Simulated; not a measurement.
# SO4: a trial structure relaxed, part 3 of 4

Where does SO4 go from the start given, ScAg4 type (I4/m, No. 87)?

DFT PBE, scalar-relativistic, plane waves, PAW.

### Step 4. The relaxation

File input.yaml:

```yaml
crystal:
  lattice:
    - [-3.3515249695, 3.3515249695, 1.3219375745]
    - [3.3515249695, -3.3515249695, 1.3219375745]
    - [3.3515249695, 3.3515249695, -1.3219375745]
  atoms:
    - { symbol: S, position: [0.0, 0.0, 0.0] }
    - { symbol: O, position: [0.4554073065, 0.2768606204, 0.7322679269], spin: 1.02 }
    - { symbol: O, position: [0.2768606204, 0.5445926935, 0.821453314], spin: 1.02 }
    - { symbol: O, position: [0.5445926935, 0.7231393796, 0.2677320731], spin: 1.02 }
    - { symbol: O, position: [0.7231393796, 0.4554073065, 0.178546686], spin: 1.02 }
basis:
  ecutwfc: 420
kpoints:
  mp_grid: { grid: [16, 16, 16] }
hamiltonian:
  xc: pbe
scf:
  occupations: { method: gaussian, width: 0.1 }
output:
  forces: true
  stress: true
  eigenvalues: true
  populations: true
magnetization:
  spin_polarized: true
relax:
  adjacent_minimum: "off"
  f_tol: 0.01
  max_steps: 80
  cell: { stress_tol: 0.05 }
```

Started as:

```bash
$ dft run input.yaml --threads 1 --pin off --max-ram 2560MiB --backend cpu --events-out ev --progress --plain --runs-dir out
```

Log:

```text
Warning: RAYON_NUM_THREADS=1 ignored (pool sized by the plan → 1); use --threads N
Engine: dft, x86_64-unknown-linux-gnu
Pseudopotentials: kind: paw
Pseudopotential: S, paw, valence charge 6, recommended cutoff 420 eV (normal), S.paw
Pseudopotential: O, paw, valence charge 6, recommended cutoff 420 eV (normal), O.paw
Functional definition: PBE
  parameter kappa = 0.804
  parameter beta = 0.06672455060314922
  exchange = pbe_x(kappa = kappa, mu = beta*pi^2/3)
  correlation = pbe_c(beta = beta)
Crystal: 5 atoms, lattice volume = 59.396 Å³
Basis set: ecut = 420 eV, 1165 PW (Γ), exchange–correlation on 72×72×72 points (8 copies of the dense FFT grid, shifted against one another)
Bands: 23, of which v1, the nominal top of the filled ones, is band 15 counted from 1 (14 counted from 0)
Symmetry: 8 space group operations
Space group: I4/m (ITA 87), of the structure as read, at distance tolerance 3.9e-5 Å
Magnetic group: BNS 87.75 (UNI 735), of the structure as read, at distance tolerance 3.9e-5 Å
k-points: 554 of 4096
Non-local potential: S, projectors of the file, l = 0: 2, l = 1: 2, l = 2: 2
Non-local potential: O, projectors of the file, l = 0: 2, l = 1: 2, l = 2: 1
PAW form: soft (Blöchl's): semilocal exchange-correlation on the pseudo side does not see the compensation charge
PAW one-centre angular grid: S, 110 points (default); XC on 64 Gauss nodes
PAW one-centre angular grid: O, 110 points (default); XC on 64 Gauss nodes
Initial density: superposition of atomic densities (chi_scale 0.1, normalization cell, long waves kept (reshape's long-wave potential 0.11 eV rms))
Starting moments: Σ|m| = 4.08 μB on 4 of 5 sites
Initial wavefunctions: pseudopotential atomic-orbital guess
Functional: x = pbe(κ = 0.804, μ = 0.2195149727645171), c = pbe(β = 0.06672455060314922)
SCF iter   1: F=—  HF=-3156.599730 eV  |F-HF|=—  |Δ(HF+E_count)|=         —  Δρ=4.12e-2 (↑4.12e-2 ↓3.73e-2)  dr2=4.03e0  dr2_m=1.84e-1  M=3.565 μB ∫|m|=3.646 μB  β_m=0.30  ethr=3.10e-3  ⟨swp⟩=7.9  Hψ=135297  notcnv=0
preconditioner: auto → none  [metal: Δε(μ)=0.001 eV  Ē_g=14.329 eV  σ=0.100 eV  W_gap=0.00  n_scr=8 (ndim 8)  ℏωp=26.4 eV  f_vac=0.057  D(μ)=3.61/eV (n_scr^D=44)  sad-step TF]
SCF iter   2: F=—  HF=-3156.031288 eV  |F-HF|=—  |Δ(HF+E_count)|=   5.68e-1  Δρ=2.56e-2 (↑2.56e-2 ↓2.21e-2)  dr2=1.06e0  dr2_m=1.34e-1  M=3.785 μB ∫|m|=3.871 μB  β_m=1.00  ethr=3.10e-3  ⟨swp⟩=2.2  Hψ=41627  notcnv=0  defer=2443
SCF iter   3: F=—  HF=-3155.900566 eV  |F-HF|=—  |Δ(HF+E_count)|=   1.31e-1  Δρ=1.21e-2 (↑7.78e-3 ↓1.21e-2)  dr2=4.20e-2  dr2_m=2.78e-2  M=3.945 μB ∫|m|=4.066 μB  β_m=1.00  ethr=3.10e-3  ⟨swp⟩=2.7  Hψ=39618  notcnv=0  defer=2442
SCF iter   4: F=—  HF=-3155.925147 eV  |F-HF|=—  |Δ(HF+E_count)|=   2.46e-2  Δρ=4.07e-3 (↑3.16e-3 ↓4.07e-3)  dr2=8.13e-3  dr2_m=2.71e-3  M=3.978 μB ∫|m|=4.118 μB  β_m=1.00  ethr=1.40e-4  ⟨swp⟩=2.7  Hψ=54809  notcnv=0  defer=2628
SCF iter   5: F=—  HF=-3155.951031 eV  |F-HF|=—  |Δ(HF+E_count)|=   2.59e-2  Δρ=1.17e-3 (↑5.55e-4 ↓1.17e-3)  dr2=4.13e-4  dr2_m=2.21e-4  M=3.982 μB ∫|m|=4.130 μB  β_m=0.30  ethr=2.71e-5  ⟨swp⟩=2.5  Hψ=38396  notcnv=0  defer=2628
Mixer restart at iter 5: flushing history
spin-set hold released at iteration 5 (site moments contracting): the magnetisation degrees of freedom join the quasi-Newton model from the next iteration; the mixer history was flushed
SCF iter   6: F=—  HF=-3155.968851 eV  |F-HF|=—  |Δ(HF+E_count)|=   1.78e-2  Δρ=1.10e-3 (↑6.05e-4 ↓1.10e-3)  dr2=2.51e-4  dr2_m=2.51e-4  M=3.983 μB ∫|m|=4.133 μB  β_m=0.65  ethr=1.38e-6  ⟨swp⟩=2.1  Hψ=37511  notcnv=0  defer=2628
SCF iter   7: F=—  HF=-3155.987676 eV  |F-HF|=—  |Δ(HF+E_count)|=   1.88e-2  Δρ=9.87e-4 (↑4.81e-4 ↓9.87e-4)  dr2=1.31e-3  dr2_m=1.05e-4  M=3.988 μB ∫|m|=4.145 μB  β_m=0.54  ethr=8.37e-7  ⟨swp⟩=2.5  Hψ=43429  notcnv=0  defer=2628
SCF iter   8: F=—  HF=-3155.987407 eV  |F-HF|=—  |Δ(HF+E_count)|=   2.69e-4  Δρ=5.25e-4 (↑3.06e-4 ↓5.25e-4)  dr2=7.67e-5  dr2_m=7.04e-5  M=3.987 μB ∫|m|=4.143 μB  β_m=0.67  ethr=8.37e-7  ⟨swp⟩=2.0  Hψ=37729  notcnv=0  defer=2628
SCF iter   9: F=—  HF=-3155.987447 eV  |F-HF|=—  |Δ(HF+E_count)|=   4.03e-5  Δρ=1.47e-4 (↑1.04e-4 ↓1.47e-4)  dr2=5.13e-6  dr2_m=6.74e-6  M=3.987 μB ∫|m|=4.144 μB  β_m=0.70  ethr=2.56e-7  ⟨swp⟩=2.4  Hψ=39718  notcnv=0  defer=2628
SCF iter  10: F=—  HF=-3155.987451 eV  |F-HF|=—  |Δ(HF+E_count)|=   3.85e-6  Δρ=4.03e-5 (↑2.85e-5 ↓4.03e-5)  dr2=7.85e-7  dr2_m=4.99e-7  M=3.987 μB ∫|m|=4.144 μB  β_m=0.66  ethr=1.71e-8  ⟨swp⟩=2.0  Hψ=39646  notcnv=0  defer=2628
SCF iter  11: F=—  HF=-3155.987451 eV  |F-HF|=—  |Δ(HF+E_count)|=   1.10e-7  Δρ=1.94e-5 (↑1.23e-5 ↓1.94e-5)  dr2=1.04e-8  dr2_m=1.34e-7  M=3.987 μB ∫|m|=4.144 μB  β_m=0.83  ethr=3.33e-10  ⟨swp⟩=9.5  Hψ=130406  notcnv=0
iter 12 did not close the SCF: its close was put off until two iterations running show no level that it waits for move by more than its bar (scf_convergence_deferred on its scf_iter line)
SCF iter  12: F=-3155.987451 eV  HF=-3155.987451 eV  |F-HF|=9.32e-10  |Δ(HF+E_count)|=   1.44e-7  Δρ=3.00e-6 (↑2.27e-6 ↓3.00e-6)  dr2=1.27e-9  dr2_m=3.41e-9  M=3.987 μB ∫|m|=4.144 μB  β_m=0.88  ethr=3.46e-11  ⟨swp⟩=4.0  Hψ=73900  notcnv=0
SCF iter  13: F=-3155.987451 eV  HF=-3155.987451 eV  |F-HF|=1.86e-11  |Δ(HF+E_count)|=   1.87e-9  Δρ=2.13e-7 (↑1.92e-7 ↓2.13e-7)  dr2=4.05e-12  dr2_m=2.02e-11  M=3.987 μB ∫|m|=4.143 μB  ethr=4.25e-12  ⟨swp⟩=1.0  Hψ=69762  notcnv=0
SCF 1 converged in 13 iterations: F = -3155.987451 eV  dr2 = 4.05e-12
relax step   1: F+E_penalty+E_count = -3155.98745128 eV  Δ(F+E_penalty+E_count) = +0.000e0 eV  max|allowed force component| = 3.618e-2 eV/Å  Δτ_max = 0.0000 Å  P = +0.131 GPa  Ω = 59.396 Å³  (13 SCF iters, dr2 threshold 1.00e-7 eV, accepted)
Crystal: 5 atoms, lattice volume = 59.278 Å³
Initial density: handed on by an earlier stage of this run
Starting moments: Σ|m| = 4.08 μB on 4 of 5 sites; this step starts from the density that it was given
Initial wavefunctions: those handed on with the density
iter 1 solved again at ethr=5.26e-8 eV; its pass at ethr=3.10e-3 eV (dr2=1.58e-5 eV) is discarded
SCF iter   1: F=—  HF=-3155.988222 eV  |F-HF|=—  |Δ(HF+E_count)|=         —  Δρ=3.28e-4 (↑2.78e-4 ↓3.28e-4)  dr2=1.96e-5  dr2_m=3.30e-5  M=3.985 μB ∫|m|=4.143 μB  β_m=0.30  ethr=5.26e-8  ⟨swp⟩=2.9  Hψ=147230  notcnv=0
preconditioner: auto → none  [metal: Δε(μ)=0.001 eV  Ē_g=14.095 eV  σ=0.100 eV  W_gap=0.01  n_scr=8 (ndim 8)  ℏωp=26.4 eV  f_vac=0.064  D(μ)=2.69/eV (n_scr^D=20)]
SCF iter   2: F=—  HF=-3155.988233 eV  |F-HF|=—  |Δ(HF+E_count)|=   1.11e-5  Δρ=2.37e-4 (↑1.90e-4 ↓2.37e-4)  dr2=5.33e-6  dr2_m=1.88e-5  M=3.985 μB ∫|m|=4.143 μB  β_m=0.56  ethr=5.26e-8  ⟨swp⟩=2.8  Hψ=42785  notcnv=0
SCF iter   3: F=—  HF=-3155.988253 eV  |F-HF|=—  |Δ(HF+E_count)|=   1.96e-5  Δρ=1.07e-4 (↑6.75e-5 ↓1.07e-4)  dr2=1.05e-5  dr2_m=2.18e-6  M=3.985 μB ∫|m|=4.143 μB  β_m=0.50  ethr=1.78e-8  ⟨swp⟩=2.0  Hψ=42064  notcnv=0
SCF iter   4: F=—  HF=-3155.988252 eV  |F-HF|=—  |Δ(HF+E_count)|=   5.84e-7  Δρ=4.13e-5 (↑2.64e-5 ↓4.13e-5)  dr2=8.18e-7  dr2_m=4.78e-7  M=3.985 μB ∫|m|=4.143 μB  β_m=0.51  ethr=1.78e-8  ⟨swp⟩=2.3  Hψ=39509  notcnv=0
iter 5 did not close the SCF: its close was put off for a magnetic moment that had not settled (scf_convergence_deferred on its scf_iter line)
SCF iter   5: F=-3155.988252 eV  HF=-3155.988252 eV  |F-HF|=7.63e-8  |Δ(HF+E_count)|=   1.93e-7  Δρ=2.00e-5 (↑1.06e-5 ↓2.00e-5)  dr2=2.96e-8  dr2_m=1.10e-7  M=3.985 μB ∫|m|=4.143 μB  β_m=0.76  ethr=5.95e-10  ⟨swp⟩=2.2  Hψ=87853  notcnv=0
SCF iter   6: F=-3155.988252 eV  HF=-3155.988252 eV  |F-HF|=2.10e-9  |Δ(HF+E_count)|=   1.19e-7  Δρ=2.95e-6 (↑1.87e-6 ↓2.95e-6)  dr2=4.65e-10  dr2_m=2.99e-9  M=3.985 μB ∫|m|=4.143 μB  ethr=9.86e-11  ⟨swp⟩=1.7  Hψ=75184  notcnv=0
SCF 2 converged in 6 iterations: F = -3155.988252 eV  dr2 = 4.65e-10
relax step   2: F+E_penalty+E_count = -3155.98825225 eV  Δ(F+E_penalty+E_count) = -8.010e-4 eV  max|allowed force component| = 1.277e-2 eV/Å  Δτ_max = 0.0026 Å  P = +0.069 GPa  Ω = 59.278 Å³  energy of the carried Pulay correction = +5.787e-4 eV  (6 SCF iters, dr2 threshold 1.79e-7 eV, accepted)
Crystal: 5 atoms, lattice volume = 59.270 Å³
iter 1 solved again at ethr=2.47e-8 eV; its pass at ethr=3.10e-3 eV (dr2=7.41e-6 eV) is discarded
SCF iter   1: F=—  HF=-3155.988306 eV  |F-HF|=—  |Δ(HF+E_count)|=         —  Δρ=1.85e-4 (↑1.85e-4 ↓1.71e-4)  dr2=7.69e-6  dr2_m=1.35e-5  M=3.985 μB ∫|m|=4.143 μB  β_m=0.30  ethr=2.47e-8  ⟨swp⟩=2.9  Hψ=141057  notcnv=0
preconditioner: auto → none  [metal: Δε(μ)=0.002 eV  Ē_g=14.094 eV  σ=0.100 eV  W_gap=0.01  n_scr=8 (ndim 8)  ℏωp=26.4 eV  f_vac=0.064  D(μ)=2.67/eV (n_scr^D=20)]
SCF iter   2: F=—  HF=-3155.988311 eV  |F-HF|=—  |Δ(HF+E_count)|=   4.73e-6  Δρ=1.30e-4 (↑1.30e-4 ↓1.17e-4)  dr2=1.30e-6  dr2_m=7.23e-6  M=3.985 μB ∫|m|=4.143 μB  β_m=0.45  ethr=2.47e-8  ⟨swp⟩=2.6  Hψ=39790  notcnv=0
SCF iter   3: F=—  HF=-3155.988317 eV  |F-HF|=—  |Δ(HF+E_count)|=   5.80e-6  Δρ=6.93e-5 (↑6.18e-5 ↓6.93e-5)  dr2=2.17e-6  dr2_m=1.80e-6  M=3.985 μB ∫|m|=4.143 μB  β_m=0.47  ethr=4.33e-9  ⟨swp⟩=2.0  Hψ=41632  notcnv=0
SCF iter   4: F=—  HF=-3155.988318 eV  |F-HF|=—  |Δ(HF+E_count)|=   1.25e-6  Δρ=1.83e-5 (↑9.07e-6 ↓1.83e-5)  dr2=2.90e-8  dr2_m=9.28e-8  M=3.985 μB ∫|m|=4.143 μB  β_m=0.57  ethr=4.33e-9  ⟨swp⟩=2.0  Hψ=41769  notcnv=0
iter 5 did not close the SCF: its close was put off for a magnetic moment that had not settled (scf_convergence_deferred on its scf_iter line)
SCF iter   5: F=-3155.988318 eV  HF=-3155.988318 eV  |F-HF|=1.45e-8  |Δ(HF+E_count)|=   6.95e-8  Δρ=8.91e-6 (↑4.65e-6 ↓8.91e-6)  dr2=5.52e-9  dr2_m=2.27e-8  M=3.985 μB ∫|m|=4.143 μB  β_m=0.78  ethr=9.21e-11  ⟨swp⟩=4.1  Hψ=74679  notcnv=0
SCF iter   6: F=-3155.988318 eV  HF=-3155.988318 eV  |F-HF|=2.03e-10  |Δ(HF+E_count)|=   2.33e-8  Δρ=1.12e-6 (↑7.65e-7 ↓1.12e-6)  dr2=1.61e-10  dr2_m=4.17e-10  M=3.985 μB ∫|m|=4.143 μB  ethr=1.84e-11  ⟨swp⟩=1.9  Hψ=78326  notcnv=0
SCF 3 converged in 6 iterations: F = -3155.988318 eV  dr2 = 1.61e-10
relax step   3: F+E_penalty+E_count = -3155.98831811 eV  Δ(F+E_penalty+E_count) = -6.586e-5 eV  max|allowed force component| = 1.709e-3 eV/Å  Δτ_max = 0.0013 Å  P = +0.015 GPa  Ω = 59.270 Å³  energy of the carried Pulay correction = +6.141e-4 eV  (6 SCF iters, dr2 threshold 2.76e-8 eV, accepted)
Initial wavefunctions: pseudopotential atomic-orbital guess (no wavefunctions were taken with the density)
iter 1 solved again at ethr=1.32e-7 eV; its pass at ethr=3.10e-3 eV (dr2=3.97e-5 eV) is discarded
SCF iter   1: F=—  HF=-3155.987698 eV  |F-HF|=—  |Δ(HF+E_count)|=         —  Δρ=1.35e-5 (↑1.35e-5 ↓7.44e-6)  dr2=3.79e-8  dr2_m=7.66e-9  M=3.985 μB ∫|m|=4.143 μB  β_m=0.30  ethr=1.32e-7  ⟨swp⟩=3.0  Hψ=218043  notcnv=0
preconditioner: auto → none  [metal: Δε(μ)=0.002 eV  Ē_g=14.094 eV  σ=0.100 eV  W_gap=0.01  n_scr=8 (ndim 8)  ℏωp=26.4 eV  f_vac=0.064  D(μ)=2.66/eV (n_scr^D=20)]
SCF iter   2: F=—  HF=-3155.987698 eV  |F-HF|=—  |Δ(HF+E_count)|=   9.29e-8  Δρ=8.79e-6 (↑8.79e-6 ↓4.82e-6)  dr2=1.41e-8  dr2_m=4.00e-9  M=3.985 μB ∫|m|=4.143 μB  β_m=0.46  ethr=1.26e-10  ⟨swp⟩=2.2  Hψ=42170  notcnv=0
SCF iter   3: F=—  HF=-3155.987698 eV  |F-HF|=—  |Δ(HF+E_count)|=   3.02e-8  Δρ=3.56e-6 (↑3.56e-6 ↓2.75e-6)  dr2=1.12e-8  dr2_m=9.86e-10  M=3.985 μB ∫|m|=4.143 μB  β_m=0.42  ethr=4.69e-11  ⟨swp⟩=2.6  Hψ=40684  notcnv=0
SCF iter   4: F=—  HF=-3155.987698 eV  |F-HF|=—  |Δ(HF+E_count)|=   2.70e-9  Δρ=1.12e-6 (↑8.72e-7 ↓1.12e-6)  dr2=2.77e-10  dr2_m=2.91e-10  M=3.985 μB ∫|m|=4.143 μB  β_m=0.52  ethr=3.73e-11  ⟨swp⟩=2.6  Hψ=38182  notcnv=0
SCF iter   5: F=—  HF=-3155.987698 eV  |F-HF|=—  |Δ(HF+E_count)|=  5.72e-10  Δρ=5.50e-7 (↑2.13e-7 ↓5.50e-7)  dr2=2.57e-11  dr2_m=7.17e-11  M=3.985 μB ∫|m|=4.143 μB  β_m=0.76  ethr=1.00e-12  ⟨swp⟩=2.9  Hψ=92318  notcnv=0
SCF iter   6: F=-3155.987698 eV  HF=-3155.987698 eV  |F-HF|=0.00e0  |Δ(HF+E_count)|=  6.78e-11  Δρ=1.49e-7 (↑8.03e-8 ↓1.49e-7)  dr2=4.32e-12  dr2_m=5.69e-12  M=3.985 μB ∫|m|=4.143 μB  ethr=1.00e-12  ⟨swp⟩=3.9  Hψ=71252  notcnv=0
SCF 4 converged in 6 iterations: F = -3155.987698 eV  dr2 = 4.32e-12
relax step   4: F+E_penalty+E_count = -3155.98769826 eV  Δ(F+E_penalty+E_count) = +6.198e-4 eV  max|allowed force component| = 1.706e-3 eV/Å  Δτ_max = 0.0000 Å  P = -0.004 GPa  Ω = 59.270 Å³  stress off target by 2.79e-2 GPa  SCF on the basis re-selected at this cell (its energy is not comparable with the rows above)  (6 SCF iters)
basis re-selected at this cell: Δ(F+E_penalty+E_count) = +6.198e-4 eV, ΔP = -0.019 GPa vs the last step (what re-selecting the basis moved, of the pressure what is left beyond the Pulay correction that the steps carried, after the strain that the cell walked since its last selection, with what the two solves' SCF thresholds leave and, on support functions, any second-order correction that the steps lacked; it is no measure of the basis error at this ecutwfc). This SCF's stress stands 2.79e-2 GPa from its target on what of the cell is left free (relax.cell.stress_tol is 5.00e-2 GPa) and its largest allowed force component is 1.71e-3 eV/Å (relax.f_tol is 1.00e-2 eV/Å): within both
SCF converged after 6 iterations
Magnetization: 3.9852 μB (16.9926 up, 13.0074 down)
Absolute magnetization: 4.1424 μB (∫|ρ↑−ρ↓|, with the PAW one-centre terms)
Spin contamination: 0.0268 ħ² per cell (⟨S²⟩ above its minimum at these occupations)
Per-site moments (μB) at R_I (Å): [(0.0033003081277139393, 0.8328982203632986), (0.9230553960734232, 0.8328982203632986), (0.9230553960734235, 0.8328982203632989), (0.923055396073423, 0.8328982203632986), (0.9230553960734238, 0.8328982203632989)]
Free energy (F): -3155.987698 eV
Harris-Foulkes:  -3155.987698 eV  (|F-HF|=0.00e0)
Internal energy: -3155.974376 eV  (E = F + TS)
E sigma→0 (E₀):  -3155.981037 eV
Entropy (-TS):   -0.013322 eV (-2.664 meV/atom)
Fermi energy:    3.457283 eV
--- Per-component energies (eV) ---
  E_band       = -130.207905
  E_kinetic    = 782.112120
  E_local      = -1711.747569  (includes V_loc(G=0)·N_el)
  E_nonlocal   = 226.025905
  E_hartree    = 584.205168
  E_xc         = -383.891733
  E_vxc        = -452.992744  (∫ρ·V_xc dr)
  E_paw        = -1227.051509  (= ΣΔE_a)
  E_vpaw       = -142.024890  (= ΣTr[D̂ρ^β])
  E_aug_tail   = 0.008926  (compensation charges beyond the density's cutoff)
  E_ewald      = -1425.635685
  E_smearing   = -0.013322  (= −TS)
  E_closure    = 0.000000  (closes the sum)
  Σ components = -3155.987698   (vs F -3155.987698, Δ=0.00e0)
--- Forces (eV/Å), atoms counted from 1 ---
  atom   1  S     -0.00000000     0.00000000    -0.00000000
  atom   2  O     -0.00123038     0.00170600     0.00000000
  atom   3  O     -0.00170600    -0.00123038     0.00000000
  atom   4  O      0.00123038    -0.00170600     0.00000000
  atom   5  O      0.00170600     0.00123038     0.00000000
  max |Σ_I F_I| component: 7.89e-31 eV/Å
--- Stress (GPa, compression-positive) ---
       -0.020303       0.000000       0.000000
       -0.000000      -0.020303       0.000000
        0.000000       0.000000       0.027854
  P = ⅓ Tr σ = -0.0043 GPa (-0.043 kbar)
--- Band table (eV; the first three rows and the last of 1108) ---
  k-point 0 ↑: bands = ["-18.6387", "-15.3777", "-15.3777", "-13.6448", "-8.3876", "-2.3403", "-2.3403", "-2.3208", "-0.8378", "1.3079", "1.4149", "1.4149", "1.9931", "1.9931", "2.1825", "2.3178", "2.5925", "6.3510", "6.3510", "8.0765", "12.4013", "14.0514", "16.6956"]
  k-point 1 ↑: bands = ["-18.6345", "-15.3889", "-15.3744", "-13.6490", "-8.3768", "-2.3908", "-2.3500", "-2.2351", "-0.8409", "1.2982", "1.4121", "1.4205", "1.9587", "1.9896", "2.1890", "2.3208", "2.5966", "6.3385", "6.3585", "8.0732", "12.4035", "14.0805", "16.6922"]
  k-point 2 ↑: bands = ["-18.6225", "-15.4209", "-15.3649", "-13.6611", "-8.3458", "-2.4122", "-2.3748", "-2.1140", "-0.8494", "1.2632", "1.4043", "1.4369", "1.8878", "1.9786", "2.1910", "2.3294", "2.6049", "6.3039", "6.3797", "8.0640", "12.4098", "14.1648", "16.6818"]
  k-point 553 ↓: bands = ["-17.4740", "-14.0744", "-14.0744", "-12.2295", "-6.9251", "-0.8229", "-0.8229", "-0.3235", "0.6085", "2.6474", "2.6474", "2.6536", "2.6536", "2.8755", "3.5890", "3.7117", "4.7394", "7.2183", "7.2183", "8.3644", "12.5959", "15.2351", "17.1301"]
--- Relaxed structure (3 steps of the walk, 3 accepted, 1 SCFs on fresh bases) ---
  F+E_penalty+E_count = -3155.98769826 eV   max|allowed force component| = 1.706e-3 eV/Å   (the final SCF, on the basis selected at the relaxed cell)
  cell:  # Å, volume = 59.2704 Å³
    - [-3.3505574895210826, 3.3505574895210826, 1.319908423424878]
    - [3.3505574895210826, -3.3505574895210826, 1.319908423424878]
    - [3.3505574895210826, 3.3505574895210826, -1.319908423424878]
  atoms:
    - { symbol: S, position: [-3.2349517976208517e-21, -1.4557283089293684e-20, -1.7792234886914428e-20] }
    - { symbol: O, position: [0.4555671862234825, 0.2763486210755303, 0.731915807299013] }
    - { symbol: O, position: [0.27634862107553027, 0.5444328137765173, 0.8207814348520478] }
    - { symbol: O, position: [0.5444328137765174, 0.7236513789244696, 0.268084192700987] }
    - { symbol: O, position: [0.7236513789244695, 0.4555671862234825, 0.1792185651479522] }
--- Löwdin populations: 5 sites ---
  site symbol       q [e]    m [muB]
     0      S      4.5094    -0.0321
     1      O      6.3027     1.0112
     2      O      6.3027     1.0112
     3      O      6.3027     1.0112
     4      O      6.3027     1.0112
  spilling = 0.009332 (of n_electrons = 30.000000)
```

It took 2.8 min on 1 thread of Intel Xeon 6975P-C (Granite Rapids), shared host; peak memory 1.2 GiB.

Step by step:

| step | energy from step 1 (eV/cell) | largest force component (eV/Å) | pressure (GPa) | volume (Å³) |
| --- | --- | --- | --- | --- |
| 1 | 0.0000 | 0.0362 | 0.13 | 59.40 |
| 2 | -0.0008 | 0.0128 | 0.07 | 59.28 |
| 3 | -0.0009 | 0.0017 | 0.01 | 59.27 |
| 4 | -0.0002 | 0.0017 | 0.00 | 59.27 |

Step 1 is the start. Step 4 repeats the geometry before it on a plane-wave basis chosen anew for that cell, so its energy need not be comparable with the rows above.

Lengths and angles in the start's conventional setting:

|  | before | after | change |
| --- | --- | --- | --- |
| a (Å) | 6.703 | 6.701 | 0.0 % |
| b (Å) | 6.703 | 6.701 | 0.0 % |
| c (Å) | 2.644 | 2.640 | -0.2 % |
| volume (Å³/atom) | 11.88 | 11.85 | -0.2 % |
| shortest distance (Å) | 2.018 | 2.019 | 0.0 % |
| space group (0.01 Å) | I4/m | I4/m | same |

Forces and stress were held to the start's 8 operations: a distortion of lower symmetry was not tested.

Per atom:

```csv
atom,moment in the atom's sphere (μB),Löwdin electrons
S1,0.00,4.51
O2,0.92,6.30
O3,0.92,6.30
O4,0.92,6.30
O5,0.92,6.30
```

The Löwdin counts miss 0.28 of the 30 electrons, which the atomic orbitals do not span, so they are no charges.

[end of part 3 of 4]
